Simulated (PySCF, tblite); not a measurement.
# C4H3BrS: changes of charge, electronic excitations

Wanted: changes of charge, electronic excitations for C4H3BrS (`Brc1ccsc1`).

Computed with tblite 0.8.0 and PySCF 2.14.0 and routines of our own; the level stands in each step. Atoms count from 0.

## (1) The starting structure

9 atoms, charge 0, multiplicity 1; geometry from: start built from the parent or by distance geometry.

## (2) Optimising the geometry with GFN2-xTB

What the job is given:

```
{"job": {"kind": "relax", "xc": "GFN2-xTB", "basis": "xTB"}, "charge": 0, "multiplicity": 1}
Br     2.445600    -1.364600    -0.404200
C      0.834200    -0.323100    -0.137600
C     -0.406900    -0.873900    -0.116400
C     -1.387800     0.099600     0.088600
S     -0.864700     1.676800     0.358400
C      0.813400     1.024300     0.110900
H     -0.650100    -1.901700    -0.293800
H     -2.452100    -0.013200     0.169400
H      1.695500     1.687800     0.174300
```

Launch:

```bash
OMP_NUM_THREADS=1 python redox_run.py task.json out
```

This one command runs all jobs of the session in turn.

What it wrote:

```text
step      E/eV     max force
  0    -472.99988    3.349
  1    -473.26595    1.974
  2    -473.35186    0.668
  3    -473.38137    0.494
  4    -473.39307    0.277
  5    -473.39858    0.214
  6    -473.39942    0.096
  7    -473.39971    0.047
  8    -473.39991    0.048
  9    -473.40003    0.042
 10    -473.40012    0.031
 11    -473.40020    0.025
 12    -473.40025    0.017
 13    -473.40026    0.009
```

Step by step:

| step | energy from step 0 (eV) | largest force (eV/Å) |
| --- | --- | --- |
| 0 | 0.0000 | 3.3493 |
| 1 | -0.2661 | 1.9736 |
| 2 | -0.3520 | 0.6675 |
| 3 | -0.3815 | 0.4943 |
| 4 | -0.3932 | 0.2773 |
| 5 | -0.3987 | 0.2145 |
| 6 | -0.3995 | 0.0962 |
| 7 | -0.3998 | 0.0472 |
| 8 | -0.4000 | 0.0476 |
| 9 | -0.4001 | 0.0416 |
| 10 | -0.4002 | 0.0306 |
| 11 | -0.4003 | 0.0247 |
| 12 | -0.4004 | 0.0170 |
| 13 | -0.4004 | 0.0092 |

Distances of close pairs at the start and the end, largest changes first:

| bond | before (Å) | after (Å) | change (Å) |
| --- | --- | --- | --- |
| S4–C5 | 1.817 | 1.716 | -0.101 |
| C1–C2 | 1.358 | 1.415 | +0.057 |
| Br0–C1 | 1.937 | 1.891 | -0.046 |
| C2–C3 | 1.397 | 1.355 | -0.042 |
| C3–S4 | 1.683 | 1.721 | +0.037 |
| C5–H8 | 1.106 | 1.071 | -0.034 |
| C1–C5 | 1.370 | 1.358 | -0.012 |
| C2–H6 | 1.071 | 1.074 | +0.003 |

The final coordinates are the input of the step that follows.

## (3) Vibrational analysis with GFN2-xTB

What the job is given:

```
{"job": {"kind": "ir", "xc": "GFN2-xTB", "basis": "xTB"}, "charge": 0, "multiplicity": 1}
Br     2.402828    -1.318248    -0.399130
C      0.835780    -0.297553    -0.116672
C     -0.461784    -0.863002    -0.125086
C     -1.413220     0.074209     0.105740
S     -0.745587     1.643610     0.332538
C      0.846869     1.040696     0.116687
H     -0.653808    -1.906224    -0.295354
H     -2.475217    -0.058864     0.157793
H      1.691262     1.697363     0.173126
```

What it wrote:

```text
mode    cm-1     km/mol
  1     183.7      1.62
  2     224.1      1.27
  3     304.8      3.54
  4     403.3      0.13
  5     548.7      0.02
  6     602.9      3.44
  7     738.7      4.01
  8     756.5     21.16
  9     786.3      1.66
 10     832.8      2.43
 11     856.3     17.31
 12     872.1     11.03
 13    1073.4      6.47
 14    1077.9      3.30
 15    1157.6      8.45
 16    1331.5      7.30
 17    1441.4     17.68
 18    1528.3     24.17
 19    3145.3      4.23
 20    3169.9      1.25
 21    3175.9      6.11
ZPE 144.815  H(298)-E 161.926  G(298)-E 63.786 kJ/mol  S 329.16 J/(mol K)
```

The strongest bands and the atoms that carry them (share of the mass-weighted mode):

| cm⁻¹ | km/mol | atoms |
| --- | --- | --- |
| 756 | 21.2 | H7 67 % |
| 856 | 17.3 | C5 33 %, C3 27 %, S4 13 % |
| 872 | 11.0 | C5 35 %, S4 17 %, C3 15 %, H8 10 % |
| 1073 | 6.5 | H8 53 %, C1 14 %, C2 10 % |
| 1158 | 8.4 | H6 38 %, H8 21 %, C1 12 %, H7 12 % |
| 1332 | 7.3 | C1 31 %, C2 30 %, C3 12 % |
| 1441 | 17.7 | C1 33 %, C2 25 %, C5 23 %, C3 17 % |
| 1528 | 24.2 | C2 30 %, C3 24 %, C1 23 %, C5 17 % |

## (4) Optimising the geometry at PBE0-D3(BJ)/ma-def2-SVP

Settings changed since step 3:

```diff
@@ -1,2 +1,2 @@
-{"job": {"kind": "ir", "xc": "GFN2-xTB", "basis": "xTB"}, "charge": 0, "multiplicity": 1}
+{"job": {"xc": "PBE0", "basis": "ma-def2-SVP", "d3": "d3bj", "grid": 1, "kind": "geom"}, "charge": 0, "multiplicity": 1}
 Br     2.402828    -1.318248    -0.399130
```

What it wrote:

```text
step   0  E = -3125.41214359  max force = 0.013299
step   1  E = -3125.41325067  max force = 0.001482
step   2  E = -3125.41326549  max force = 0.000245
optimisation converged
```

It took 15 s on 1 thread of AMD EPYC 9R45, shared host; peak memory 0.57 GiB.

Step by step:

| step | energy from step 0 (eV) | largest force component (eV/Å) |
| --- | --- | --- |
| 0 | 0.0000 | 0.6839 |
| 1 | -0.0301 | 0.0762 |
| 2 | -0.0305 | 0.0126 |

Close pairs (by a distance rule), those that changed most:

| bond | before (Å) | after (Å) | change (Å) |
| --- | --- | --- | --- |
| C3–H7 | 1.072 | 1.090 | +0.018 |
| C5–H8 | 1.071 | 1.089 | +0.017 |
| C2–H6 | 1.074 | 1.090 | +0.016 |
| Br0–C1 | 1.891 | 1.878 | -0.014 |
| C2–C3 | 1.355 | 1.369 | +0.013 |
| C1–C5 | 1.358 | 1.370 | +0.011 |
| C1–C2 | 1.415 | 1.425 | +0.010 |
| C3–S4 | 1.721 | 1.718 | -0.002 |

The final coordinates are the input of the step that follows.

| at the end point | value |
| --- | --- |
| point group (found at 0.08 Å tolerance) | Cs |
| rotational constants (GHz, main isotopes) | 7.095, 0.932, 0.824 |
| dipole moment (D) | 1.29 |

## (5) Harmonic vibrations (C₄H₃BrS): PBE0-D3(BJ)/ma-def2-SVP

What the job is given:

```
{"job": {"xc": "PBE0", "basis": "ma-def2-SVP", "d3": "d3bj", "grid": 2, "kind": "hessian"}, "charge": 0, "multiplicity": 1}
Br     2.395057    -1.324952    -0.389065
C      0.843460    -0.304172    -0.113791
C     -0.465337    -0.867641    -0.122173
C     -1.421972     0.084636     0.104637
S     -0.735783     1.644444     0.323399
C      0.860316     1.046099     0.115576
H     -0.673636    -1.924521    -0.288904
H     -2.501913    -0.051532     0.154204
H      1.722461     1.708427     0.170461
```

What it wrote:

```text
coarse grid: 41784 points
cycle   1  E = -3125.3969136565  dE = -5.772e-02  |g| = 2.552e-01  |ddm| = 7.489e+00
cycle   2  E = -3125.3946568655  dE =  2.257e-03  |g| = 2.677e-01  |ddm| = 1.632e+00
cycle   3  E = -3125.4123487364  dE = -1.769e-02  |g| = 5.568e-02  |ddm| = 7.928e-01
cycle   4  E = -3125.4130750093  dE = -7.263e-04  |g| = 2.599e-02  |ddm| = 2.064e-01
cycle   5  E = -3125.4132475169  dE = -1.725e-04  |g| = 8.436e-03  |ddm| = 5.627e-02
cycle   6  E = -3125.4132652532  dE = -1.774e-05  |g| = 9.323e-04  |ddm| = 2.793e-02
cycle   7  E = -3125.4132654464  dE = -1.932e-07  |g| = 4.020e-04  |ddm| = 6.887e-03
final grid: 85768 points
cycle   8  E = -3125.4132785302  dE =  7.681e-08  |g| = 6.858e-04  |ddm| = 7.733e-03
cycle   9  E = -3125.4132782070  dE =  3.231e-07  |g| = 1.271e-03  |ddm| = 3.843e-03
cycle  10  E = -3125.4132786587  dE = -4.516e-07  |g| = 9.429e-05  |ddm| = 2.517e-03
cycle  11  E = -3125.4132786611  dE = -2.436e-09  |g| = 8.005e-06  |ddm| = 2.657e-04
cycle  12  E = -3125.4132786611  dE = -2.547e-11  |g| = 2.410e-06  |ddm| = 5.186e-05
converged SCF energy = -3125.4132786611

mode    cm-1
  1     191.5
  2     246.2
  3     332.0
  4     465.9
  5     607.8
  6     641.3
  7     687.8
  8     781.5
  9     827.8
 10     880.5
 11     897.8
 12     899.8
 13    1086.4
 14    1110.2
 15    1212.8
 16    1400.5
 17    1479.8
 18    1575.0
 19    3251.3
 20    3277.1
 21    3285.6
ZPE 150.363  H(298)-E 166.879  G(298)-E 69.805 kJ/mol  S 325.59 J/(mol K)
```

Run time: 2.4 min. Hardware: 1 thread of AMD EPYC 9R45, shared host; peak memory 2 GiB.

Zero-point energy 150.36 kJ/mol (xTB gave 144.81).

## (6) Single point (C₄H₃BrS): wB97X-D3(BJ)/ma-def2-TZVP

Geometry: PBE0-D3(BJ)/ma-def2-SVP.

Settings changed since step 5:

```diff
@@ -1,2 +1,2 @@
-{"job": {"xc": "PBE0", "basis": "ma-def2-SVP", "d3": "d3bj", "grid": 2, "kind": "hessian"}, "charge": 0, "multiplicity": 1}
+{"job": {"kind": "sp", "xc": "wB97X", "basis": "ma-def2-TZVP", "d3": "d3bj", "grid": 2}, "charge": 0, "multiplicity": 1}
 Br     2.395057    -1.324952    -0.389065
```

What it wrote:

```text
coarse grid: 41784 points
cycle   1  E = -3126.5943411089  dE =  2.514e-01  |g| = 3.907e-01  |ddm| = 2.999e+00
cycle   2  E = -3126.6169448095  dE = -2.260e-02  |g| = 2.684e-01  |ddm| = 8.239e-01
cycle   3  E = -3126.6298336432  dE = -1.289e-02  |g| = 6.712e-02  |ddm| = 2.774e-01
cycle   4  E = -3126.6309980883  dE = -1.164e-03  |g| = 2.949e-02  |ddm| = 1.171e-01
cycle   5  E = -3126.6312157065  dE = -2.176e-04  |g| = 7.177e-03  |ddm| = 5.945e-02
cycle   6  E = -3126.6312323169  dE = -1.661e-05  |g| = 2.148e-03  |ddm| = 2.044e-02
cycle   7  E = -3126.6312344148  dE = -2.098e-06  |g| = 7.737e-04  |ddm| = 7.913e-03
final grid: 85768 points
cycle   8  E = -3126.6312394748  dE = -1.948e-07  |g| = 5.984e-04  |ddm| = 3.636e-03
cycle   9  E = -3126.6312395121  dE = -3.728e-08  |g| = 5.631e-04  |ddm| = 1.453e-03
cycle  10  E = -3126.6312395736  dE = -6.146e-08  |g| = 7.162e-05  |ddm| = 5.593e-04
cycle  11  E = -3126.6312395780  dE = -4.384e-09  |g| = 5.687e-05  |ddm| = 3.211e-04
converged SCF energy = -3126.6312395780
```

Wall time 9.9 s (1 thread of AMD EPYC 9R45, shared host); peak memory 1.2 GiB.

## (7) Single point (C4H3BrS+ (doublet)): wB97X-D3(BJ)/ma-def2-TZVP

Geometry: PBE0-D3(BJ)/ma-def2-SVP, that of another charge or spin state.

Settings changed since step 6:

```diff
@@ -1,2 +1,2 @@
-{"job": {"kind": "sp", "xc": "wB97X", "basis": "ma-def2-TZVP", "d3": "d3bj", "grid": 2}, "charge": 0, "multiplicity": 1}
+{"job": {"kind": "sp", "xc": "wB97X", "basis": "ma-def2-TZVP", "d3": "d3bj", "grid": 2}, "charge": 1, "multiplicity": 2}
 Br     2.395057    -1.324952    -0.389065
```

What it wrote:

```text
final grid: 85768 points
cycle   1  E = -3126.3014827672  dE = -5.875e-10  |g| = 1.337e-05  |ddm| = 4.537e-05
converged SCF energy = -3126.3014827672
```

Wall time 58 s (1 thread of AMD EPYC 9R45, shared host); peak memory 1.4 GiB.

## (8) Relaxing the molecule with GFN2-xTB

This step treats C4H3BrS+ (doublet), labelled `Br[C]1C=C[S+]=C1` (the label fixes atoms and charge, not where charge and spin sit).

What the job is given:

```
{"job": {"kind": "relax", "xc": "GFN2-xTB", "basis": "xTB"}, "charge": 1, "multiplicity": 2}
Br     2.411300    -1.331100    -0.394300
C      0.832700    -0.295500    -0.136800
C     -0.447900    -0.875300    -0.119000
C     -1.424500     0.099300     0.084000
S     -0.739000     1.640600     0.334700
C      0.849300     1.044400     0.106800
H     -0.673200    -1.918700    -0.299900
H     -2.490500    -0.042500     0.159200
H      1.731500     1.701600     0.169200
```

What it wrote:

```text
step      E/eV     max force
  0    -459.56768    2.259
  1    -459.71345    0.839
  2    -459.73264    0.289
  3    -459.73881    0.201
  4    -459.74182    0.148
  5    -459.74265    0.088
  6    -459.74317    0.041
  7    -459.74327    0.024
  8    -459.74334    0.023
  9    -459.74340    0.024
 10    -459.74345    0.021
 11    -459.74348    0.016
 12    -459.74350    0.011
 13    -459.74351    0.008
```

The steps of the relaxation:

| step | energy from step 0 (eV) | largest force (eV/Å) |
| --- | --- | --- |
| 0 | 0.0000 | 2.2592 |
| 1 | -0.1458 | 0.8391 |
| 2 | -0.1650 | 0.2892 |
| 3 | -0.1711 | 0.2007 |
| 4 | -0.1741 | 0.1480 |
| 5 | -0.1750 | 0.0882 |
| 6 | -0.1755 | 0.0409 |
| 7 | -0.1756 | 0.0236 |
| 8 | -0.1757 | 0.0234 |
| 9 | -0.1757 | 0.0244 |
| 10 | -0.1758 | 0.0212 |
| 11 | -0.1758 | 0.0164 |
| 12 | -0.1758 | 0.0110 |
| 13 | -0.1758 | 0.0078 |

Distances of close pairs at the start and the end, largest changes first:

| bond | before (Å) | after (Å) | change (Å) |
| --- | --- | --- | --- |
| C3–S4 | 1.705 | 1.769 | +0.064 |
| Br0–C1 | 1.905 | 1.853 | -0.052 |
| C2–C3 | 1.395 | 1.346 | -0.049 |
| C1–C5 | 1.362 | 1.402 | +0.040 |
| S4–C5 | 1.712 | 1.673 | -0.039 |
| C5–H8 | 1.102 | 1.076 | -0.026 |
| C1–C2 | 1.406 | 1.431 | +0.025 |
| C2–H6 | 1.083 | 1.076 | -0.007 |

The end geometry stands in the next job.

## (9) Infrared spectrum with GFN2-xTB

What the job is given:

```
{"job": {"kind": "ir", "xc": "GFN2-xTB", "basis": "xTB"}, "charge": 1, "multiplicity": 2}
Br     2.385808    -1.307312    -0.394700
C      0.842902    -0.317121    -0.124022
C     -0.475804    -0.872678    -0.131115
C     -1.411963     0.066619     0.097167
S     -0.700822     1.670163     0.326633
C      0.843959     1.064453     0.115935
H     -0.673552    -1.916733    -0.300929
H     -2.478139    -0.054830     0.150516
H      1.717388     1.690214     0.164500
```

What it wrote:

```text
mode    cm-1     km/mol
  1     155.1      0.17
  2     230.6      1.70
  3     319.8      0.92
  4     371.0      0.02
  5     553.6      0.40
  6     570.2     13.07
  7     727.6      3.00
  8     760.3      0.01
  9     775.4     51.59
 10     837.4      1.09
 11     852.9      6.66
 12     914.1      3.01
 13    1043.1      2.88
 14    1057.0      7.97
 15    1139.4      7.67
 16    1219.7     27.88
 17    1272.9      7.19
 18    1513.0      9.43
 19    3127.8     20.38
 20    3133.4     37.41
 21    3147.3     47.80
ZPE 141.888  H(298)-E 159.221  G(298)-E 58.874 kJ/mol  S 336.57 J/(mol K)
```

The strongest bands and the atoms that carry them (share of the mass-weighted mode):

| cm⁻¹ | km/mol | atoms |
| --- | --- | --- |
| 570 | 13.1 | S4 39 %, C2 20 %, C3 19 % |
| 775 | 51.6 | H7 53 %, H8 18 %, C3 10 % |
| 1057 | 8.0 | H7 58 %, H6 32 % |
| 1220 | 27.9 | C1 48 %, C5 25 %, C2 17 % |
| 1513 | 9.4 | C2 46 %, C3 43 % |
| 3128 | 20.4 | H6 78 %, H7 13 % |
| 3133 | 37.4 | H8 90 % |
| 3147 | 47.8 | H7 77 %, H6 14 % |

## (10) Optimising the geometry at PBE0-D3(BJ)/ma-def2-SVP

This step treats C4H3BrS+ (doublet), labelled `Br[C]1C=C[S+]=C1` (the label fixes atoms and charge, not where charge and spin sit).

Settings changed since step 9:

```diff
@@ -1,2 +1,2 @@
-{"job": {"kind": "ir", "xc": "GFN2-xTB", "basis": "xTB"}, "charge": 1, "multiplicity": 2}
+{"job": {"xc": "PBE0", "basis": "ma-def2-SVP", "d3": "d3bj", "grid": 1, "kind": "geom"}, "charge": 1, "multiplicity": 2}
 Br     2.385808    -1.307312    -0.394700
```

What it wrote:

```text
step   0  E = -3125.09048837  max force = 0.030572
step   1  E = -3125.09095934  max force = 0.012453
step   2  E = -3125.09241508  max force = 0.004558
step   3  E = -3125.09242689  max force = 0.009959
step   4  E = -3125.09297229  max force = 0.001763
step   5  E = -3125.09299078  max force = 0.000676
step   6  E = -3125.09299587  max force = 0.000282
optimisation converged
```

Wall time 58 s (1 thread of AMD EPYC 9R45, shared host); peak memory 0.63 GiB.

The steps of the relaxation:

| step | energy from step 0 (eV) | largest force component (eV/Å) |
| --- | --- | --- |
| 0 | 0.0000 | 1.5721 |
| 1 | -0.0128 | 0.6404 |
| 2 | -0.0524 | 0.2344 |
| 3 | -0.0527 | 0.5121 |
| 4 | -0.0676 | 0.0907 |
| 5 | -0.0681 | 0.0348 |
| 6 | -0.0682 | 0.0145 |

Close pairs (by a distance rule), those that changed most:

| bond | before (Å) | after (Å) | change (Å) |
| --- | --- | --- | --- |
| Br0–C1 | 1.853 | 1.817 | -0.037 |
| C1–C5 | 1.402 | 1.434 | +0.032 |
| C2–C3 | 1.346 | 1.368 | +0.022 |
| C3–H7 | 1.074 | 1.093 | +0.018 |
| C5–H8 | 1.076 | 1.093 | +0.018 |
| C1–C2 | 1.431 | 1.415 | -0.016 |
| C2–H6 | 1.076 | 1.091 | +0.015 |
| C3–S4 | 1.769 | 1.760 | -0.009 |

The end geometry stands in the next job.

| at the end point | value |
| --- | --- |
| point group (found at 0.08 Å tolerance) | Cs |
| rotational constants (GHz, main isotopes) | 6.828, 0.958, 0.840 |
| ⟨S²⟩ | 0.763 |

## (11) Harmonic vibrations (C4H3BrS+ (doublet), Br[C]1C=C[S+]=C1): PBE0-D3(BJ)/ma-def2-SVP

What the job is given:

```
{"job": {"xc": "PBE0", "basis": "ma-def2-SVP", "d3": "d3bj", "grid": 2, "kind": "hessian"}, "charge": 1, "multiplicity": 2}
Br     2.296711    -1.050919    -1.031153
C      0.809310    -0.271597    -0.338078
C     -0.439181    -0.906912    -0.137672
C     -1.347508    -0.036021     0.397750
S     -0.687532     1.573844     0.663540
C      0.802985     1.104404     0.066957
H     -0.650157    -1.949769    -0.378246
H     -2.389349    -0.235108     0.661087
H      1.647906     1.795335     0.007213
```

What it wrote:

```text
coarse grid: 41784 points
cycle   1  E = -3125.0585928591  dE =  2.797e-01  |g| = 2.404e-01  |ddm| = 5.193e+00
cycle   2  E = -3125.0363648450  dE =  2.223e-02  |g| = 3.265e-01  |ddm| = 3.061e+00
cycle   3  E = -3125.0901079003  dE = -5.374e-02  |g| = 7.727e-02  |ddm| = 9.203e-01
cycle   4  E = -3125.0924363306  dE = -2.328e-03  |g| = 2.745e-02  |ddm| = 1.850e-01
cycle   5  E = -3125.0928021116  dE = -3.658e-04  |g| = 1.490e-02  |ddm| = 8.366e-02
cycle   6  E = -3125.0929400922  dE = -1.380e-04  |g| = 4.112e-03  |ddm| = 3.149e-02
cycle   7  E = -3125.0929627822  dE = -2.269e-05  |g| = 2.690e-03  |ddm| = 2.104e-02
cycle   8  E = -3125.0929820825  dE = -1.930e-05  |g| = 1.778e-03  |ddm| = 1.629e-02
cycle   9  E = -3125.0929918270  dE = -9.745e-06  |g| = 8.665e-04  |ddm| = 1.279e-02
final grid: 85768 points
cycle  10  E = -3125.0930110308  dE = -1.527e-06  |g| = 8.610e-04  |ddm| = 6.853e-03
cycle  11  E = -3125.0930113348  dE = -3.040e-07  |g| = 1.431e-03  |ddm| = 7.553e-03
cycle  12  E = -3125.0930125920  dE = -1.257e-06  |g| = 3.122e-04  |ddm| = 4.195e-03
cycle  13  E = -3125.0930129634  dE = -3.714e-07  |g| = 3.553e-04  |ddm| = 1.870e-03
cycle  14  E = -3125.0930135059  dE = -5.426e-07  |g| = 1.497e-04  |ddm| = 4.713e-03
cycle  15  E = -3125.0930135306  dE = -2.471e-08  |g| = 3.077e-05  |ddm| = 9.342e-04
cycle  16  E = -3125.0930135316  dE = -9.404e-10  |g| = 1.750e-05  |ddm| = 1.827e-04
cycle  17  E = -3125.0930135320  dE = -4.584e-10  |g| = 1.220e-05  |ddm| = 7.812e-05
cycle  18  E = -3125.0930135322  dE = -1.573e-10  |g| = 3.051e-06  |ddm| = 4.499e-05
cycle  19  E = -3125.0930135322  dE = -1.728e-11  |g| = 1.896e-06  |ddm| = 2.654e-05
converged SCF energy = -3125.0930135322

mode    cm-1
  1     165.3
  2     252.7
  3     336.2
  4     408.2
  5     575.6
  6     604.5
  7     720.0
  8     756.4
  9     790.8
 10     891.3
 11     917.1
 12     939.3
 13    1076.3
 14    1135.2
 15    1207.3
 16    1350.1
 17    1402.7
 18    1486.0
 19    3252.4
 20    3255.9
 21    3266.9
ZPE 148.278  H(298)-E 165.093  G(298)-E 65.709 kJ/mol  S 333.33 J/(mol K)
```

Wall time 4.6 min (1 thread of AMD EPYC 9R45, shared host); peak memory 2.4 GiB.

Zero-point energy 148.28 kJ/mol (xTB gave 141.89).

## (12) Single point (C4H3BrS): wB97X-D3(BJ)/ma-def2-TZVP

Geometry: PBE0-D3(BJ)/ma-def2-SVP, that of another charge or spin state.

Settings changed since step 11:

```diff
@@ -1,2 +1,2 @@
-{"job": {"xc": "PBE0", "basis": "ma-def2-SVP", "d3": "d3bj", "grid": 2, "kind": "hessian"}, "charge": 1, "multiplicity": 2}
+{"job": {"kind": "sp", "xc": "wB97X", "basis": "ma-def2-TZVP", "d3": "d3bj", "grid": 2}, "charge": 0, "multiplicity": 1}
 Br     2.296711    -1.050919    -1.031153
```

What it wrote:

```text
coarse grid: 41784 points
cycle   1  E = -3126.5870633141  dE =  2.545e-01  |g| = 3.891e-01  |ddm| = 2.977e+00
cycle   2  E = -3126.6091228473  dE = -2.206e-02  |g| = 2.697e-01  |ddm| = 8.023e-01
cycle   3  E = -3126.6217554883  dE = -1.263e-02  |g| = 6.696e-02  |ddm| = 2.786e-01
cycle   4  E = -3126.6229131764  dE = -1.158e-03  |g| = 2.978e-02  |ddm| = 1.155e-01
cycle   5  E = -3126.6231364967  dE = -2.233e-04  |g| = 6.963e-03  |ddm| = 5.842e-02
cycle   6  E = -3126.6231520570  dE = -1.556e-05  |g| = 2.100e-03  |ddm| = 1.917e-02
cycle   7  E = -3126.6231540114  dE = -1.954e-06  |g| = 7.431e-04  |ddm| = 7.098e-03
final grid: 85768 points
cycle   8  E = -3126.6231562687  dE = -1.786e-07  |g| = 5.941e-04  |ddm| = 4.261e-03
cycle   9  E = -3126.6231563021  dE = -3.335e-08  |g| = 5.420e-04  |ddm| = 1.324e-03
cycle  10  E = -3126.6231563601  dE = -5.804e-08  |g| = 7.143e-05  |ddm| = 6.768e-04
cycle  11  E = -3126.6231563639  dE = -3.770e-09  |g| = 4.806e-05  |ddm| = 2.394e-04
converged SCF energy = -3126.6231563639
```

Run time: 10 s. Hardware: 1 thread of AMD EPYC 9R45, shared host; peak memory 1.2 GiB.

## (13) Single point (C4H3BrS+ (doublet), Br[C]1C=C[S+]=C1): wB97X-D3(BJ)/ma-def2-TZVP

Geometry: PBE0-D3(BJ)/ma-def2-SVP.

Settings changed since step 12:

```diff
@@ -1,2 +1,2 @@
-{"job": {"kind": "sp", "xc": "wB97X", "basis": "ma-def2-TZVP", "d3": "d3bj", "grid": 2}, "charge": 0, "multiplicity": 1}
+{"job": {"kind": "sp", "xc": "wB97X", "basis": "ma-def2-TZVP", "d3": "d3bj", "grid": 2}, "charge": 1, "multiplicity": 2}
 Br     2.296711    -1.050919    -1.031153
```

What it wrote:

```text
final grid: 85768 points
cycle   1  E = -3126.2894867315  dE = -1.260e-02  |g| = 1.934e-01  |ddm| = 4.481e-01
cycle   2  E = -3126.2859058131  dE =  3.581e-03  |g| = 2.117e-01  |ddm| = 3.108e-01
cycle   3  E = -3126.3082320428  dE = -2.233e-02  |g| = 2.348e-02  |ddm| = 1.644e-01
cycle   4  E = -3126.3084974268  dE = -2.654e-04  |g| = 7.041e-03  |ddm| = 2.654e-02
cycle   5  E = -3126.3086192157  dE = -1.218e-04  |g| = 5.081e-03  |ddm| = 1.880e-02
cycle   6  E = -3126.3086760895  dE = -5.687e-05  |g| = 2.969e-03  |ddm| = 9.564e-03
cycle   7  E = -3126.3087306705  dE = -5.458e-05  |g| = 2.057e-03  |ddm| = 1.222e-02
cycle   8  E = -3126.3087704799  dE = -3.981e-05  |g| = 1.387e-03  |ddm| = 1.331e-02
cycle   9  E = -3126.3087910937  dE = -2.061e-05  |g| = 9.505e-04  |ddm| = 9.640e-03
cycle  10  E = -3126.3088009297  dE = -9.836e-06  |g| = 6.247e-04  |ddm| = 6.839e-03
cycle  11  E = -3126.3088060322  dE = -5.103e-06  |g| = 2.892e-04  |ddm| = 7.177e-03
cycle  12  E = -3126.3088063620  dE = -3.298e-07  |g| = 1.970e-04  |ddm| = 1.122e-03
cycle  13  E = -3126.3088065182  dE = -1.562e-07  |g| = 8.066e-05  |ddm| = 1.172e-03
cycle  14  E = -3126.3088065467  dE = -2.856e-08  |g| = 4.964e-05  |ddm| = 4.081e-04
cycle  15  E = -3126.3088065562  dE = -9.484e-09  |g| = 2.549e-05  |ddm| = 1.973e-04
converged SCF energy = -3126.3088065562
```

Wall time 23 s (1 thread of AMD EPYC 9R45, shared host); peak memory 1.4 GiB.

(Part 1 of 2 ends here.)
